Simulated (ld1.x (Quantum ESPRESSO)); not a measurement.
**Tellurium: generating and testing a TM potential**

Task: generate the file, and judge it by its errors in other configurations, its logarithmic derivatives, its ghosts and its cutoff.

The numbers are computed with ld1.x (Quantum ESPRESSO) 7.5 (PBE, scalar-relativistic, spin-unpolarised reference atom).

**1. The design**

Typed settings, in words:

```json
{"element": "tellurium (Te, Z = 52)", "type": "norm-conserving Troullier–Martins (Kleinman–Bylander form)", "frozen core": "[Kr]", "valence charge": "16", "reference configuration": "4d10 5s2 5p4", "partial waves": "5s (bound): rc 1.60 bohr; 5p (bound): rc 1.95 bohr; 4d (bound): rc 1.35 bohr", "local potential": "all-electron potential smoothed inside 1.05 bohr (lloc = -2)", "core correction": "a·sin(br)/r model core inside 1.40 bohr"}
```

**2. Generating the potential**

Input file Te.in:

```
 &input
   title='Te', zed=52., rel=1, dft='PBE', iswitch=3,
   config='[Kr] 4d10 5s2 5p4',
   nld=3, rlderiv=2.15, eminld=-5.0, emaxld=5.0, deld=0.02
 /
 &inputp
   pseudotype=2, tm=.true., lloc=-2, rcloc=1.05,
   nlcc=.true., rcore=1.40,
   file_pseudopw='Te.UPF', file_wfcaegen='ae.wfc', file_wfcncgen='nc.wfc', file_beta='beta', file_chi='chi'
 /
3
5S  1  0   2.00   0.00  1.60  1.60  0.0
5P  2  1   4.00   0.00  1.95  1.95  0.0
4D  3  2  10.00   0.00  1.35  1.35  0.0
 &test
   configts(1)='4d10 5s2 5p4'
 /
```

Command:

```bash
ld1.x < Te.in > Te.out
```

The output, Te.out (without the banner and most projector matrices):

```text
     Program LD1 v.7.5
     --------------------------- All-electron run ----------------------------

     Te
     scalar relativistic calculation

     atomic number is 52.00
     dft =PBE   lsd =0 sic =0 latt =0  beta=0.20 tr2=1.0E-14
     Exchange-correlation= PBE
                           (   1   4   3   4   0   0   0)
     mesh =1245 r(mesh) =  99.36066 a.u. xmin = -7.00 dx = 0.01250
     1 Ry =  13.60569312 eV, c = 137.03599908

     n l     nl                  e(Ry)          e(Ha)          e(eV)
     1 0     1S 1( 2.00)     -2324.7109     -1162.3555    -31629.3034
     2 0     2S 1( 2.00)      -356.4935      -178.2468     -4850.3414
     2 1     2P 1( 6.00)      -320.0125      -160.0062     -4353.9918
     3 0     3S 1( 2.00)       -70.9437       -35.4718      -965.2379
     3 1     3P 1( 6.00)       -59.0864       -29.5432      -803.9118
     4 0     4S 1( 2.00)       -12.0823        -6.0411      -164.3877
     4 1     4P 1( 6.00)        -8.4089        -4.2045      -114.4091
     3 2     3D 1(10.00)       -41.1631       -20.5816      -560.0531
     4 2     4D 1(10.00)        -3.0615        -1.5307       -41.6533
     5 0     5S 1( 2.00)        -1.1104        -0.5552       -15.1083
     5 1     5P 1( 4.00)        -0.4375        -0.2188        -5.9531

     final scf error:  2.9E-15 reached in  25 iterations

     Etot =  -13588.969734 Ry,   -6794.484867 Ha, -184887.352059 eV

     Ekin =   14238.138353 Ry,    7119.069177 Ha,  193719.741078 eV
     Encl =  -32872.472217 Ry,  -16436.236108 Ha, -447252.769178 eV
     Eh   =    5396.402958 Ry,    2698.201479 Ha,   73421.802621 eV
     Exc  =    -351.038829 Ry,    -175.519414 Ha,   -4776.126579 eV

     normalization and overlap integrals

     s(1S/1S) =  1.000000  <r> =   0.0278  <r2> =    0.0010  r(max) =   0.0178
     s(2S/2S) =  1.000000  <r> =   0.1198  <r2> =    0.0169  r(max) =   0.1014
     s(2P/2P) =  1.000000  <r> =   0.1048  <r2> =    0.0134  r(max) =   0.0810
     s(3S/3S) =  1.000000  <r> =   0.3221  <r2> =    0.1186  r(max) =   0.2934
     s(3P/3P) =  1.000000  <r> =   0.3202  <r2> =    0.1189  r(max) =   0.2861
     s(4S/4S) =  1.000000  <r> =   0.7646  <r2> =    0.6608  r(max) =   0.7038
     s(4P/4P) =  1.000000  <r> =   0.8211  <r2> =    0.7688  r(max) =   0.7399
     s(3D/3D) =  1.000000  <r> =   0.2968  <r2> =    0.1043  r(max) =   0.2372
     s(4D/4D) =  1.000000  <r> =   0.9718  <r2> =    1.1108  r(max) =   0.8076
     s(5S/5S) =  1.000000  <r> =   2.0856  <r2> =    4.9430  r(max) =   1.7972
     s(5P/5P) =  1.000000  <r> =   2.6718  <r2> =    8.2888  r(max) =   2.1679

     ------------------------ End of All-electron run ------------------------

     --------------------- Generating NC pseudopotential ---------------------

      Generating local potential from pseudized AE potential:
      Matching radius rcloc =   1.0500
      Enforcing V''(0)=0 (lloc=-2)

      Local pseudo, rcloc= 1.050 Estimated cut-off energy=    28.60 Ry

      Computing core charge for nlcc:

       r > 1.42 : true rho core
       r < 1.42 : rho core = a sin(br)/r    a=   2.56  b=   1.97

      Integrated core pseudo-charge :   2.21

      Wfc   5S  rcut= 1.606  Using Troullier-Martins method

      Wfc   5P  rcut= 1.962  Using Troullier-Martins method

      Wfc   4D  rcut= 1.348  Using Troullier-Martins method

     ------------------- End of pseudopotential generation -------------------

     [... the all-electron block is printed once more ...]


     Computing logarithmic derivative in   2.15443
     Computing logarithmic derivative in   2.15443
     Computing the partial wave expansion
     R is outside the sphere for l=    0 j= 0.00
     R is outside the sphere for l=    1 j= 0.00
     R is outside the sphere for l=    2 j= 0.00

     ---------------------- Testing the pseudopotential ----------------------

     Te
     scalar relativistic calculation

     atomic number is 52.00   valence charge is 16.00
     dft =PBE   lsd =0 sic =0 latt =0  beta=0.20 tr2=1.0E-14
     mesh =1245 r(mesh) =  99.36066 xmin = -7.00 dx = 0.01250

     n l     nl             e AE (Ry)        e PS (Ry)    De AE-PS (Ry)
     3 2     4D   1(10.00)       -3.06146       -3.06148        0.00002
     1 0     5S   1( 2.00)       -1.11044       -1.11044        0.00000
     2 1     5P   1( 4.00)       -0.43754       -0.43754       -0.00000

     eps = 5.4E-15  iter =  6

     Etot =  -13588.969734 Ry,   -6794.484867 Ha, -184887.352059 eV
     Etotps =  -191.734955 Ry,     -95.867477 Ha,   -2608.686952 eV

     Ekin =     128.241145 Ry,      64.120573 Ha,    1744.809665 eV
     Encl =    -440.358036 Ry,    -220.179018 Ha,   -5991.376305 eV
     Ehrt =     159.878322 Ry,      79.939161 Ha,    2175.255382 eV
     Ecxc =     -24.374812 Ry,     -12.187406 Ha,    -331.636205 eV
     (Ecc =      -2.119298 Ry,      -1.059649 Ha,     -28.834516 eV)
     Epseu=     -15.121573 Ry,      -7.560787 Ha,    -205.739488 eV

     ---------------------- End of pseudopotential test ----------------------
```

Run time: 4.9 s. Hardware: 1 thread of AMD EPYC 7R43, shared host. This counts the later configuration tests of the new file too.

All-electron and pseudo partial waves u(r) = r·R(r), from the program's wave files:

```
r (bohr)    4d AE   4d PS
   0.098  -0.3444  0.0102
   0.195  -0.5961  0.0745
   0.292  -0.3411  0.2217
   0.390   0.1266  0.4440
   0.488   0.5612  0.6945
   0.585   0.8674  0.9127
   0.682   1.0413  1.0589
   0.780   1.1076  1.1200
   0.878   1.0971  1.1068
   0.975   1.0398  1.0454
   1.072   0.9567  0.9587
   1.170   0.8614  0.8617
   1.268   0.7640  0.7640
   1.365   0.6712  0.6712
   1.463   0.5841  0.5841
   1.560   0.5059  0.5059
   1.658   0.4355  0.4355
   1.755   0.3742  0.3742
   1.852   0.3206  0.3206
   1.950   0.2735  0.2735
   2.047   0.2333  0.2333
   2.145   0.1983  0.1983
   2.242   0.1687  0.1687
   2.340   0.1430  0.1430
   2.438   0.1212  0.1212
   2.535   0.1027  0.1027
```

**3. Testing the new file in other configurations**

Input file Te.test.in:

```
 &input
   title='Te', zed=52., rel=1, dft='PBE', iswitch=2,
   config='[Kr] 4d10 5s2 5p4'
 /
 &test
   file_pseudo='Te.UPF', nconf=8,
   configts(1)='4d10 5s2 5p4',
   configts(2)='4d10 5s2 5p3',
   configts(3)='4d10 5s2 5p2',
   configts(4)='4d10 5s2 5p1',
   configts(5)='4d10 5s2 5p3.5',
   configts(6)='4d9 5s2 5p4',
   configts(7)='4d10 5s1 5p5',
   configts(8)='4d10 5s0 5p6'
 /
```

Command:

```bash
ld1.x < Te.test.in > Te.test.out
```

Te.test.out, the pseudopotential blocks, each with the warnings that came before it:

```text
     ---------------------- Testing the pseudopotential ----------------------

     Te
     scalar relativistic calculation

     atomic number is 52.00   valence charge is 16.00
     dft =PBE   lsd =0 sic =0 latt =0  beta=0.20 tr2=1.0E-14
     mesh =1245 r(mesh) =  99.36066 xmin = -7.00 dx = 0.01250

     n l     nl             e AE (Ry)        e PS (Ry)    De AE-PS (Ry)
     3 2     4D   1(10.00)       -3.06146       -3.06148        0.00002
     1 0     5S   1( 2.00)       -1.11044       -1.11044        0.00000
     2 1     5P   1( 4.00)       -0.43754       -0.43754       -0.00000

     eps = 1.0E-15  iter =  6

     Etot =  -13588.969734 Ry,   -6794.484867 Ha, -184887.352059 eV
     Etotps =  -191.734954 Ry,     -95.867477 Ha,   -2608.686949 eV

     Ekin =     128.241145 Ry,      64.120573 Ha,    1744.809665 eV
     Encl =    -440.358035 Ry,    -220.179018 Ha,   -5991.376290 eV
     Ehrt =     159.878321 Ry,      79.939160 Ha,    2175.255370 eV
     Ecxc =     -24.374811 Ry,     -12.187406 Ha,    -331.636204 eV
     (Ecc =      -2.119298 Ry,      -1.059649 Ha,     -28.834516 eV)
     Epseu=     -15.121574 Ry,      -7.560787 Ha,    -205.739490 eV

     ---------------------- End of pseudopotential test ----------------------

     ---------------------- Testing the pseudopotential ----------------------

     Te
     [...]
     n l     nl             e AE (Ry)        e PS (Ry)    De AE-PS (Ry)
     3 2     4D   1(10.00)       -3.72467       -3.72833        0.00366
     1 0     5S   1( 2.00)       -1.72300       -1.72504        0.00203
     2 1     5P   1( 3.00)       -1.00564       -1.00679        0.00115

     eps = 6.2E-15  iter = 13

     Etot =  -13588.254684 Ry,   -6794.127342 Ha, -184877.623306 eV
     Etotps =  -191.019137 Ry,     -95.509569 Ha,   -2598.947765 eV
     dEtot_ae =       0.715050 Ry
     dEtot_ps =       0.715817 Ry,   Delta E=      -0.000767 Ry

     [...]
     ---------------------- End of pseudopotential test ----------------------

     BEWARE! Errors in PS-KS equations
     Warning: n=1, l=0 expected 0 nodes, found 2
     Warning: n=2, l=1 expected 0 nodes, found 1
     Warning: n=3, l=2 expected 0 nodes, found 1
     ---------------------- Testing the pseudopotential ----------------------

     Te
     [...]
     n l     nl             e AE (Ry)        e PS (Ry)    De AE-PS (Ry)
     3 2     4D   1(10.00)       -4.48250       -6.18655        1.70405  !
     1 0     5S   1( 2.00)       -2.40445       -3.91129        1.50684  !
     2 1     5P   1( 2.00)       -1.63930       -1.63930        0.00000

     eps = 3.6E-15  iter = 28

     Etot =  -13586.937253 Ry,   -6793.468626 Ha, -184859.698744 eV
     Etotps =  -188.322024 Ry,     -94.161012 Ha,   -2562.251673 eV
     dEtot_ae =       2.032481 Ry
     dEtot_ps =       3.412930 Ry,   Delta E=      -1.380449 Ry

     [...]
     ---------------------- End of pseudopotential test ----------------------

     BEWARE! Errors in PS-KS equations
     ---------------------- Testing the pseudopotential ----------------------

     Te
     [...]
     n l     nl             e AE (Ry)        e PS (Ry)    De AE-PS (Ry)
     3 2     4D   1(10.00)       -5.31680       -6.18655        0.86975  !
     1 0     5S   1( 2.00)       -3.13782       -3.91129        0.77348  !
     2 1     5P   1( 1.00)       -2.32305       -2.56214        0.23910  !

     eps = 8.7E-15  iter = 37

     Etot =  -13584.960316 Ry,   -6792.480158 Ha, -184832.801151 eV
     Etotps =  -187.605576 Ry,     -93.802788 Ha,   -2552.503901 eV
     dEtot_ae =       4.009418 Ry
     dEtot_ps =       4.129378 Ry,   Delta E=      -0.119960 Ry

     [...]
     ---------------------- End of pseudopotential test ----------------------

     ---------------------- Testing the pseudopotential ----------------------

     Te
     [...]
     n l     nl             e AE (Ry)        e PS (Ry)    De AE-PS (Ry)
     3 2     4D   1(10.00)       -3.37963       -3.38204        0.00241
     1 0     5S   1( 2.00)       -1.40661       -1.40764        0.00103
     2 1     5P   1( 3.50)       -0.71205       -0.71265        0.00059

     eps = 9.0E-15  iter = 13

     Etot =  -13588.683276 Ry,   -6794.341638 Ha, -184883.454598 eV
     Etotps =  -191.448276 Ry,     -95.724138 Ha,   -2604.786492 eV
     dEtot_ae =       0.286458 Ry
     dEtot_ps =       0.286678 Ry,   Delta E=      -0.000220 Ry

     [...]
     ---------------------- End of pseudopotential test ----------------------

     BEWARE! Errors in PS-KS equations
     ---------------------- Testing the pseudopotential ----------------------

     Te
     [...]
     n l     nl             e AE (Ry)        e PS (Ry)    De AE-PS (Ry)
     3 2     4D   1( 9.00)       -4.20658       -4.99784        0.79126  !
     1 0     5S   1( 2.00)       -1.88482       -2.44842        0.56360  !
     2 1     5P   1( 4.00)       -1.11336       -1.11336        0.00000

     eps = 6.5E-25  iter =  6

     Etot =  -13585.349634 Ry,   -6792.674817 Ha, -184838.098092 eV
     Etotps =   -56.450114 Ry,     -28.225057 Ha,    -768.042922 eV
     dEtot_ae =       3.620100 Ry
     dEtot_ps =     135.284841 Ry,   Delta E=    -131.664741 Ry

     [...]
     ---------------------- End of pseudopotential test ----------------------

     ---------------------- Testing the pseudopotential ----------------------

     Te
     [...]
     n l     nl             e AE (Ry)        e PS (Ry)    De AE-PS (Ry)
     3 2     4D   1(10.00)       -3.16026       -3.17205        0.01179  !
     1 0     5S   1( 1.00)       -1.16552       -1.16805        0.00252
     2 1     5P   1( 5.00)       -0.47804       -0.47898        0.00095

     eps = 3.9E-15  iter = 14

     Etot =  -13588.289507 Ry,   -6794.144754 Ha, -184878.097105 eV
     Etotps =  -191.053932 Ry,     -95.526966 Ha,   -2599.421168 eV
     dEtot_ae =       0.680227 Ry
     dEtot_ps =       0.681022 Ry,   Delta E=      -0.000796 Ry

     [...]
     ---------------------- End of pseudopotential test ----------------------

     ---------------------- Testing the pseudopotential ----------------------

     Te
     [...]
     n l     nl             e AE (Ry)        e PS (Ry)    De AE-PS (Ry)
     3 2     4D   1(10.00)       -3.25492       -3.28083        0.02592  !
     1 0     5S   1( 0.00)       -1.21726       -1.22304        0.00578  !
     2 1     5P   1( 6.00)       -0.51619       -0.51828        0.00210

     eps = 1.5E-15  iter = 18

     Etot =  -13587.595200 Ry,   -6793.797600 Ha, -184868.650577 eV
     Etotps =  -190.356991 Ry,     -95.178495 Ha,   -2589.938798 eV
     dEtot_ae =       1.374534 Ry
     dEtot_ps =       1.377964 Ry,   Delta E=      -0.003430 Ry

     [...]
     ---------------------- End of pseudopotential test ----------------------
```

3 tests gave no usable energy difference (4d10 5s2 5p2; 4d10 5s2 5p1; 4d9 5s2 5p4).

Energies count from the reference configuration 4d10 5s2 5p4; the error is all-electron less pseudo.

```tsv
valence configuration	charge	ΔE all-electron (eV)	error AE − PS (meV)
4d10 5s2 5p3	+1	9.729	-10
4d10 5s2 5p3.5	+0.5	3.897	-3.0
4d10 5s1 5p5	0	9.255	-11
4d10 5s0 5p6	0	18.701	-47
```

**4. Logarithmic derivatives**

Taken from the files of the generation run. The phase is arctan(r·u′/u) with u = r·R, unwrapped, with energies in Ry. A pole is an energy at which the radial function vanishes at the test radius. The pseudo phase is shifted by a multiple of π to meet the all-electron one at the reference energy. Levels narrower than the energy grid can be missing from the poles. The last column is the largest difference on the grid between −1 and +1 Ry.

| channel | radius (bohr) | reference (Ry) | poles AE | poles PS | window around the reference with phases within 0.05 rad (Ry) | largest difference near zero (rad) |
| --- | --- | --- | --- | --- | --- | --- |
| s | 2.15 | -1.11 | 1.48 | 1.39 | below 3.8 | 0.006 |
| p | 2.15 | -0.44 | 3.22 | -1.18, 3.38 | above -1.0 | 0.020 |
| d | 2.15 | -3.06 | -2.92 | -2.92 | the whole range | 0.005 |

Phases (rad) along the scan:

```
E (Ry)    p AE    p PS    s AE    s PS
 -5.00   1.332   4.466   1.299   1.298
 -4.48   1.313   4.447   1.270   1.270
 -3.96   1.290   4.422   1.232   1.231
 -3.44   1.259   4.390   1.175   1.174
 -2.92   1.218   4.346   1.084   1.082
 -2.40   1.159   4.283   0.916   0.913
 -1.88   1.067   4.179   0.534   0.532
 -1.36   0.903   3.947  -0.295  -0.296
 -0.84   0.564   0.584  -0.985  -0.986
 -0.32  -0.131  -0.130  -1.275  -1.276
  0.20  -0.828  -0.814  -1.413  -1.416
  0.72  -1.169  -1.154  -1.495  -1.499
  1.24  -1.336  -1.321  -1.550  -1.557
  1.76  -1.431  -1.418  -1.593  -1.602
  2.28  -1.494  -1.482  -1.628  -1.642
  2.80  -1.540  -1.529  -1.661  -1.681
  3.32  -1.577  -1.567  -1.693  -1.725
  3.84  -1.609  -1.599  -1.727  -1.778
  4.36  -1.638  -1.628  -1.767  -1.856
  4.88  -1.667  -1.657  -1.817  -1.993
```

**5. Cutoff and ghost test in a Bessel basis**

This step uses the generator's waves and projectors in a separate script. Basis: spherical Bessel functions vanishing at 20 bohr, q² up to the cutoff; potential fixed at the reference.

All-electron valence levels (Ry): 5s -1.1104, 5p -0.4375, 4d -3.0615. The lowest levels of each channel (Ry) by cutoff; the last column sums, over occupied levels, occupation times the distance from the level at 400 Ry. A positive value at high cutoff is not a bound level.

```
cutoff (Ry)     s #1     s #2     p #1     p #2     d #1    f #1  Σ f·Δε (mRy)
          8  -1.0700  -0.0667  -0.4286   0.0252  -0.1184  0.1128       29547.8
         15  -3.4215  -1.0749  -0.4364   0.0250  -0.6180  0.1128       24510.5
         21  -6.2667  -1.0955  -0.4375   0.0250  -1.2246  0.1128       18399.5
         35  -8.1307  -1.1085  -0.7060  -0.4375  -2.1983  0.1128        8635.7
         50  -8.3454  -1.1092  -1.1292  -0.4375  -2.8074  0.1128        2543.7
         60  -8.3479  -1.1100  -1.1771  -0.4375  -2.9516  0.1128        1099.5
         90  -8.3484  -1.1103  -1.1905  -0.4375  -3.0581  0.1128          34.5
        100  -8.3485  -1.1103  -1.1907  -0.4375  -3.0606  0.1128           9.5
        120  -8.3487  -1.1104  -1.1914  -0.4375  -3.0612  0.1128           3.0
        160  -8.3492  -1.1104  -1.1917  -0.4375  -3.0614  0.1128           1.1
        180  -8.3492  -1.1104  -1.1917  -0.4375  -3.0614  0.1128           0.4
        230  -8.3492  -1.1104  -1.1917  -0.4375  -3.0615  0.1128           0.0
        400  -8.3492  -1.1104  -1.1917  -0.4375  -3.0615  0.1128           0.0
```

The sum stays within 10 mRy from 100 Ry and within 1 mRy from 180 Ry. The sum leaves out empty levels, which can need more. Ghost test: ghost states, bound below the all-electron valence or empty levels of the same l: s at -113.6 eV, p at -16.2 eV.

**6. What came out**

```
                                                quantity                                         value
               cutoffs for 10 and 1 mRy, occupied levels                             100 Ry and 180 Ry
                                            bound ghosts               s at -113.60 eV, p at -16.21 eV
                            largest test error (AE − PS)  -47 meV, for 4d10 5s0 5p6 (3 tests unsolved)
largest phase difference near zero energy, channels read                                     0.020 rad
```

It has a bound ghost (s, p), a state that the atom doesn't have, and that rules the file out. The worst unpolarised test, 4d10 5s0 5p6, is off by 47 meV on 18.7 eV; by total energies transferability rates as fair where solved. Of the tests 3 gave no usable energy difference, which is a warning in itself. By its cutoff, 100 Ry for the looser tolerance, it is hard. The slowest occupied level is 4d: taken alone it needs 100 Ry to come within 1 mRy, against 55 Ry for 5s. The pseudo curves have a pole with no partner nearby in the atom's: p at -1.18 Ry.
